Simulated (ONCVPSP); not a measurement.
**Mo: generating and testing an ONCV potential**

Task: generate the file, and judge it by its errors in other configurations, its logarithmic derivatives, its ghosts and its cutoff.

Program: ONCVPSP 4.0.1.1 (patched build). Reference atom: LDA (Perdew-Wang 92), scalar-relativistic, spherical and spin-unpolarised. All values are calculated.

**1. Settings**

Typed settings, in words:

```json
{"element": "molybdenum (Mo, Z = 42)", "type": "optimised norm-conserving Vanderbilt (ONCV)", "frozen core": "[Ar] 3d10", "valence charge": "14", "reference configuration": "4s2 4p6 4d5 (charge +1)", "partial waves": "4s: rc 1.30 bohr, ncon 4, nbas 8, qcut 3.9 1/bohr, 2 projectors, debl 3.3 Ha; 4p: rc 1.50 bohr, ncon 4, nbas 8, qcut 7.5 1/bohr, 2 projectors, debl 3.9 Ha; 4d: rc 2.40 bohr, ncon 3, nbas 7, qcut 6.9 1/bohr, 3 projectors, debl 2.5 Ha", "local potential": "polynomial inside 1.10 bohr (lpopt 5, dvloc0 4 Ha)", "core correction": "not asked for"}
```

The outer shells as boxes (Hund's rule for the drawing; the calculation is spin-unpolarised):

```
[Ar] core
3d [↑↓][↑↓][↑↓][↑↓][↑↓]
4s [↑↓]
4p [↑↓][↑↓][↑↓]
4d [↑ ][↑ ][↑ ][↑ ][↑ ]
```

**2. Generation**

Input file Mo.dat:

```
# ATOM AND REFERENCE CONFIGURATION
# atsym  z   nc   nv     iexc    psfile
  Mo 42.00    6    3  -001012      upf
#
#   n    l    f
    1    0    2.00
    2    0    2.00
    2    1    6.00
    3    0    2.00
    3    1    6.00
    3    2   10.00
    4    0    2.00
    4    1    6.00
    4    2    5.00
#
# PSEUDOPOTENTIAL AND OPTIMIZATION
# lmax
    2
#
#   l,   rc,      ep,       ncon, nbas, qcut
    0    1.30    0.00    4    8    3.90
    1    1.50    0.00    4    8    7.50
    2    2.40    0.00    3    7    6.90
#
# LOCAL POTENTIAL
# lloc, lpopt,  rc(5),   dvloc0
    4    5    1.10    4.00
#
# VANDERBILT-KLEINMAN-BYLANDER PROJECTORs
# l, nproj, debl
    0    2    3.30
    1    2    3.90
    2    3    2.50
#
# MODEL CORE CHARGE
# icmod, fcfact, rcfact
    0    0.00    0.00
#
# LOG DERIVATIVE ANALYSIS
# epsh1, epsh2, depsh
   -4.00    5.00    0.02
#
# OUTPUT GRID
# rlmax, drl
    6.00    0.01
#
# TEST CONFIGURATIONS
# ncnf
    4
# nvcnf
#   n    l    f
    4
    4    0    2.00
    4    1    6.00
    4    2    5.00
    5    0    1.00
#
    3
    4    0    2.00
    4    1    6.00
    4    2    4.00
#
    3
    4    0    2.00
    4    1    6.00
    4    2    3.00
#
    4
    4    0    2.00
    4    1    5.00
    4    2    5.00
    5    0    1.00
#
```

Started as:

```console
$ oncvpsp.x < Mo.dat > Mo.out
```

What the program wrote to Mo.out (without the consistency checks and plot data):

```text
ONCVPSP  (Optimized Norm-Conservinng Vanderbilt PSeudopotential)
scalar-relativistic version 4.0.1.1, modified

#   n    l    f        energy (Ha)
    1    0    2.00    -7.2771110E+02
    2    0    2.00    -1.0301560E+02
    2    1    6.00    -9.2190094E+01
    3    0    2.00    -1.7720222E+01
    3    1    6.00    -1.4172848E+01
    3    2   10.00    -8.3813815E+00
    4    0    2.00    -2.6190084E+00
    4    1    6.00    -1.6706680E+00
    4    2    5.00    -3.9170803E-01

Reference configufation results
  iterations    21
  all-electron total energy (Ha)   -4.04415550D+03

Begin loop to  construct optimized pseudo wave functions
and semi-local pseudopoentials for all angular momenta

   Wellstate for l =  0  n =  6
     eigenvalue =   0.6810
     asymptotic potential =   1.1810
     half-point radius =  4.0165

Calculating optimized projector #   1

 for l=   0

    Fraction of norm inside rc  0.728365
    Optimizing pswf for qcut=   3.91 a_B^-1,  ecut=   7.66 Ha
    Residual kinetic energy error=  7.94D-02 Ha

    Energy error per electron        Cutoff
         Ha          eV             Ha
         0.01000     0.27211       69.17
         0.00100     0.02721      101.44
         0.00010     0.00272      129.60
         0.00001     0.00027      187.93

Calculating optimized projector #   2

 for l=   0

    Fraction of norm inside rc  0.039043
    Optimizing pswf for qcut=   3.91 a_B^-1,  ecut=   7.66 Ha
    Residual kinetic energy error=  2.18D-02 Ha

    Energy error per electron        Cutoff
         Ha          eV             Ha
         0.01000     0.27211       11.18
         0.00100     0.02721       33.18
         0.00010     0.00272       90.06
         0.00001     0.00027      132.78

   Wellstate for l =  1  n =  6
     eigenvalue =   2.2293
     asymptotic potential =   2.7293
     half-point radius =  2.8859

Calculating optimized projector #   1

 for l=   1

    Fraction of norm inside rc  0.755524
    Optimizing pswf for qcut=   7.50 a_B^-1,  ecut=  28.16 Ha
    Residual kinetic energy error=  5.24D-05 Ha

    Energy error per electron        Cutoff
         Ha          eV             Ha
         0.01000     0.27211        9.28
         0.00100     0.02721       20.96
         0.00010     0.00272       26.57
         0.00001     0.00027       78.97

Calculating optimized projector #   2

 for l=   1

    Fraction of norm inside rc  0.067679
    Optimizing pswf for qcut=   7.50 a_B^-1,  ecut=  28.16 Ha
    Residual kinetic energy error=  1.43D-04 Ha

    Energy error per electron        Cutoff
         Ha          eV             Ha
         0.01000     0.27211        9.49
         0.00100     0.02721       22.00
         0.00010     0.00272       30.02
         0.00001     0.00027       93.66

   Wellstate for l =  2  n =  7
     eigenvalue =   2.1083
     asymptotic potential =   2.6083
     half-point radius =  4.8944

   Wellstate for l =  2  n =  8
     eigenvalue =   4.6083
     asymptotic potential =   5.1083
     half-point radius =  4.2318

Calculating optimized projector #   1

 for l=   2

    Fraction of norm inside rc  0.765767
    Optimizing pswf for qcut=   6.90 a_B^-1,  ecut=  23.82 Ha
    Residual kinetic energy error=  4.42D-08 Ha

    Energy error per electron        Cutoff
         Ha          eV             Ha
         0.01000     0.27211       11.61
         0.00100     0.02721       14.97
         0.00010     0.00272       17.66
         0.00001     0.00027       19.74

Calculating optimized projector #   2

 for l=   2

    Fraction of norm inside rc  0.155417
    Optimizing pswf for qcut=   6.90 a_B^-1,  ecut=  23.82 Ha
    Residual kinetic energy error=  6.88D-07 Ha

    Energy error per electron        Cutoff
         Ha          eV             Ha
         0.01000     0.27211       13.07
         0.00100     0.02721       16.54
         0.00010     0.00272       19.33
         0.00001     0.00027       21.71

Calculating optimized projector #   3

 for l=   2

    Fraction of norm inside rc  0.117659
    Optimizing pswf for qcut=   6.90 a_B^-1,  ecut=  23.82 Ha
    Residual kinetic energy error=  1.05D-05 Ha

    Energy error per electron        Cutoff
         Ha          eV             Ha
         0.01000     0.27211       16.14
         0.00100     0.02721       19.39
         0.00010     0.00272       21.90
         0.00001     0.00027       24.07

Construct Vanderbilt / Kleinmman-Bylander projectors

B matrix Hermiticity error, ll=   0
   1   2   -3.5179E-04

  Orthonormal projector coefficients  1.6699E+01  6.6444E+00

B matrix Hermiticity error, ll=   1
   1   2   -4.4036E-04

  Orthonormal projector coefficients  6.5400E+00  1.1956E+00

B matrix Hermiticity error, ll=   2
   1   2    1.2421E-04
   1   3   -1.8780E-04
   2   3    1.3082E-04

  Orthonormal projector coefficients  2.0034E+00 -8.8551E-01 -3.5211E-01

Pseudoatom total energy  -67.551950

Diagnostic tests using Vanderbilt-Kleinman-Bylander pseudopotentials
  1 or more projectors used as specified by nproj input data

   l    rcore       rmatch      e in        delta e   norm test  slope test

   0   1.3055795   1.3452197  -2.6190084  -0.0000206   1.0001450   1.0001659
   0   1.3055795   1.3452197   0.6809916   0.0000141   1.0004764   1.0004764

   1   1.5071443   1.5529045  -1.6706680  -0.0000092   1.0001117   1.0001303
   1   1.5071443   1.5529045   2.2293320   0.0000753   1.0003660   1.0003660

   2   2.4032411   2.4762087  -0.3917080  -0.0000028   1.0000333   1.0000319
   2   2.4032411   2.4762087   2.1082920   0.0000031   1.0001566   1.0001566
   2   2.4032411   2.4762087   4.6082920   0.0000316   1.0002470   1.0002470

 Testing for bound ghosts
   n   l    E NL Schr. Eq   E Basis Diag.   E Cutoff

   1   0       -2.619029       -2.618905    153.96

   2   1       -1.670677       -1.670564    133.35

   3   2       -0.391711       -0.391406     59.70

 Testing for highly-localized positive-energy ghosts
       l    <radius>/rc     E Basis Diag.   E Cutoff

       0        0.721152        9.719103    153.96  WARNING - GHOST(+)

Test configuration 0

   n   l     f        eae           eps        diff
   1   0  2.0000 -727.71109662
   2   0  2.0000 -103.01559804
   2   1  6.0000  -92.19009425
   3   0  2.0000  -17.72022249
   3   1  6.0000  -14.17284827
   3   2 10.0000   -8.38138147
   4   0  2.0000   -2.61900844   -2.61902903   -2.06D-05
   4   1  6.0000   -1.67066801   -1.67067726   -9.24D-06
   4   2  5.0000   -0.39170803   -0.39171085   -2.82D-06

    Total energies and differences
      AE_ref= -4.04415550D+03  AE_tst= -4.04415550D+03  dif=  0.00D+00
      PS_ref= -6.75519501D+01  PS_tst= -6.75519501D+01  dif=  1.56D-13
      PSP excitation error= -1.56D-13

Test configuration 1

   n   l     f        eae           eps        diff
   1   0  2.0000 -727.45945105
   2   0  2.0000 -102.76783304
   2   1  6.0000  -91.94205732
   3   0  2.0000  -17.47134622
   3   1  6.0000  -13.92398728
   3   2 10.0000   -8.13283902
   4   0  2.0000   -2.36756320   -2.36666532    8.98D-04
   4   1  6.0000   -1.41815083   -1.41771532    4.36D-04
   4   2  5.0000   -0.14452442   -0.14446284    6.16D-05
   5   0  1.0000   -0.15883059   -0.15887901   -4.84D-05

    Total energies and differences
      AE_ref= -4.04415550D+03  AE_tst= -4.04441928D+03  dif= -2.64D-01
      PS_ref= -6.75519501D+01  PS_tst= -6.78158074D+01  dif= -2.64D-01
      PSP excitation error=  7.36D-05

Test configuration 2

   n   l     f        eae           eps        diff
   1   0  2.0000 -728.14659595
   2   0  2.0000 -103.45544165
   2   1  6.0000  -92.62956631
   3   0  2.0000  -18.15775274
   3   1  6.0000  -14.61036340
   3   2 10.0000   -8.81934095
   4   0  2.0000   -3.04557726   -3.04437541    1.20D-03
   4   1  6.0000   -2.09099591   -2.09024606    7.50D-04
   4   2  4.0000   -0.77384538   -0.77321557    6.30D-04

    Total energies and differences
      AE_ref= -4.04415550D+03  AE_tst= -4.04357849D+03  dif=  5.77D-01
      PS_ref= -6.75519501D+01  PS_tst= -6.69751662D+01  dif=  5.77D-01
      PSP excitation error=  2.24D-04

Test configuration 3

   n   l     f        eae           eps        diff
   1   0  2.0000 -728.66601074
   2   0  2.0000 -103.98161505
   2   1  6.0000  -93.15524050
   3   0  2.0000  -18.67785828
   3   1  6.0000  -15.13042483
   3   2 10.0000   -9.34027545
   4   0  2.0000   -3.54196536   -3.53786977    4.10D-03
   4   1  6.0000   -2.57763578   -2.57468859    2.95D-03
   4   2  3.0000   -1.21686539   -1.21402645    2.84D-03

    Total energies and differences
      AE_ref= -4.04415550D+03  AE_tst= -4.04258764D+03  dif=  1.57D+00
      PS_ref= -6.75519501D+01  PS_tst= -6.59858443D+01  dif=  1.57D+00
      PSP excitation error=  1.75D-03

Test configuration 4

   n   l     f        eae           eps        diff
   1   0  2.0000 -727.97896480
   2   0  2.0000 -103.25920205
   2   1  6.0000  -92.43661628
   3   0  2.0000  -17.95604671
   3   1  6.0000  -14.40865729
   3   2 10.0000   -8.61620092
   4   0  2.0000   -2.80308747   -2.80812288   -5.04D-03
   4   1  5.0000   -1.84124699   -1.84437864   -3.13D-03
   4   2  5.0000   -0.51230797   -0.51148665    8.21D-04
   5   0  1.0000   -0.42282671   -0.42333873   -5.12D-04

    Total energies and differences
      AE_ref= -4.04415550D+03  AE_tst= -4.04279888D+03  dif=  1.36D+00
      PS_ref= -6.75519501D+01  PS_tst= -6.61933241D+01  dif=  1.36D+00
      PSP excitation error= -2.01D-03
```

Wall time 4.9 s (1 thread of Neoverse-V1, shared host).

Partial waves on a coarse radial grid (AE all-electron, PS pseudo):

| r (bohr) | 4p AE | 4p PS | 4s AE | 4s PS |
| --- | --- | --- | --- | --- |
| 0.120 | 0.2275 | 0.0281 | 0.3575 | 0.1633 |
| 0.240 | -0.4092 | 0.1095 | -0.3930 | 0.3043 |
| 0.360 | -0.4990 | 0.2367 | -0.5671 | 0.4442 |
| 0.480 | -0.1597 | 0.3970 | -0.1519 | 0.5943 |
| 0.600 | 0.2747 | 0.5718 | 0.3781 | 0.7203 |
| 0.720 | 0.6340 | 0.7381 | 0.7861 | 0.8102 |
| 0.840 | 0.8693 | 0.8731 | 1.0188 | 0.9037 |
| 0.960 | 0.9884 | 0.9613 | 1.1013 | 1.0055 |
| 1.080 | 1.0180 | 0.9954 | 1.0792 | 1.0487 |
| 1.200 | 0.9869 | 0.9774 | 0.9951 | 0.9930 |
| 1.320 | 0.9193 | 0.9174 | 0.8811 | 0.8809 |
| 1.440 | 0.8327 | 0.8326 | 0.7581 | 0.7580 |
| 1.560 | 0.7392 | 0.7391 | 0.6389 | 0.6388 |
| 1.680 | 0.6465 | 0.6464 | 0.5301 | 0.5300 |
| 1.800 | 0.5589 | 0.5589 | 0.4346 | 0.4346 |
| 1.920 | 0.4789 | 0.4789 | 0.3530 | 0.3530 |
| 2.040 | 0.4075 | 0.4075 | 0.2846 | 0.2846 |
| 2.160 | 0.3447 | 0.3447 | 0.2281 | 0.2280 |
| 2.280 | 0.2903 | 0.2902 | 0.1818 | 0.1818 |
| 2.400 | 0.2435 | 0.2434 | 0.1444 | 0.1444 |
| 2.520 | 0.2035 | 0.2035 | 0.1142 | 0.1142 |
| 2.640 | 0.1697 | 0.1696 | 0.0901 | 0.0901 |
| 2.760 | 0.1411 | 0.1411 | 0.0709 | 0.0709 |
| 2.880 | 0.1171 | 0.1170 | 0.0556 | 0.0556 |
| 3.000 | 0.0969 | 0.0969 | 0.0436 | 0.0436 |
| 3.120 | 0.0801 | 0.0801 | 0.0341 | 0.0341 |

**3. Transferability, from the output's test configurations**

Excitation and ionisation energies from 4s2 4p6 4d5, with the error of the potential.

```csv
valence configuration,charge,ΔE all-electron (eV),error AE − PS (meV)
4s2 4p6 4d5 5s1,0,-7.178,+2.0
4s2 4p6 4d4,+2,15.701,+6.1
4s2 4p6 4d3,+3,42.664,+48
4s2 4p5 4d5 5s1,+1,36.915,-55
```

**4. Scattering by logarithmic derivatives**

Taken from the files of the generation run. The phase is arctan(r·R′/R) of the radial function R, unwrapped, with energies in Ha. A pole is an energy at which the radial function vanishes at the test radius. The pseudo phase is shifted by a multiple of π to meet the all-electron one at the reference energy. Levels narrower than the energy grid can be missing from the poles. The last column is the largest difference on the grid between −0.5 and +0.5 Ha.

```tsv
channel	radius (bohr)	reference (Ha)	poles AE	poles PS	window around the reference with phases within 0.05 rad (Ha)	largest difference near zero (rad)
s	1.32	-2.62	-0.22	-0.22	the whole range	0.000
p	1.53	-1.67	-0.21	-0.21	the whole range	0.000
d	2.43	-0.39	-0.04, 3.46	-0.04, 3.46	the whole range	0.000
```

Phases (rad) along the scan:

| E (Ha) | p AE | p PS | s AE | s PS |
| --- | --- | --- | --- | --- |
| -3.98 | 1.020 | 1.019 | -0.159 | -0.159 |
| -3.50 | 0.846 | 0.846 | -0.681 | -0.681 |
| -3.02 | 0.486 | 0.485 | -1.020 | -1.020 |
| -2.54 | -0.236 | -0.236 | -1.219 | -1.219 |
| -2.06 | -0.914 | -0.915 | -1.343 | -1.343 |
| -1.58 | -1.243 | -1.243 | -1.426 | -1.427 |
| -1.10 | -1.409 | -1.409 | -1.488 | -1.488 |
| -0.62 | -1.509 | -1.509 | -1.537 | -1.537 |
| -0.14 | -1.580 | -1.580 | -1.577 | -1.577 |
| 0.34 | -1.638 | -1.638 | -1.613 | -1.613 |
| 0.82 | -1.691 | -1.692 | -1.646 | -1.646 |
| 1.30 | -1.746 | -1.746 | -1.679 | -1.679 |
| 1.78 | -1.809 | -1.809 | -1.712 | -1.712 |
| 2.26 | -1.889 | -1.889 | -1.748 | -1.748 |
| 2.74 | -2.006 | -2.006 | -1.789 | -1.789 |
| 3.22 | -2.199 | -2.200 | -1.837 | -1.838 |
| 3.70 | -2.564 | -2.568 | -1.898 | -1.901 |
| 4.18 | -3.200 | -3.211 | -1.979 | -1.987 |
| 4.66 | -3.805 | -3.817 | -2.096 | -2.115 |

**5. Convergence and ghost test**

Read off the output, the cutoffs (Ha) at which the residual kinetic energy of the hardest occupied pseudo-wave falls to 1 and 0.1 mHa per electron: 101 Ha and 130 Ha.

The program's own ghost test: no bound ghost flagged; GHOST(+) flagged for s at 264.5 eV.

Cutoff (Ha) at which the first wave of each channel reaches a given error (Ha per electron):

| error | s | p | d |
| --- | --- | --- | --- |
| 1.0e-02 | 69.2 | 9.3 | 11.6 |
| 3.2e-03 | 92.0 | 16.5 | 13.4 |
| 1.0e-03 | 101.4 | 21.0 | 15.0 |
| 3.2e-04 | 109.0 | 23.8 | 16.3 |
| 1.0e-04 | 129.6 | 26.6 | 17.7 |
| 3.2e-05 | 148.9 | 37.1 | 18.8 |
| 1.0e-05 | 187.9 | 79.0 | 19.7 |

**6. What came out**

```
                                                quantity                         value
  cutoffs for 1 and 0.1 mHa per electron, occupied waves             101 Ha and 130 Ha
                                            bound ghosts                    none found
                                          GHOST(+) flags                   s at 264 eV
                            largest test error (AE − PS)  -55 meV, for 4s2 4p5 4d5 5s1
largest phase difference near zero energy, channels read                     0.000 rad
```

The worst unpolarised test, 4s2 4p5 4d5 5s1, is off by 55 meV on 36.9 eV; by total energies transferability rates as fair. It counts as very hard, with 101 Ha needed at the looser tolerance. At the looser tolerance the 4s wave is the slowest; 4p needs 21 Ha. No bound ghost shows below the valence levels. Near zero energy the phases of the channels with partial waves agree within 0.001 rad. The program also flags highly localised states, GHOST(+) (s). All of this concerns the isolated atom, not yet a solid.
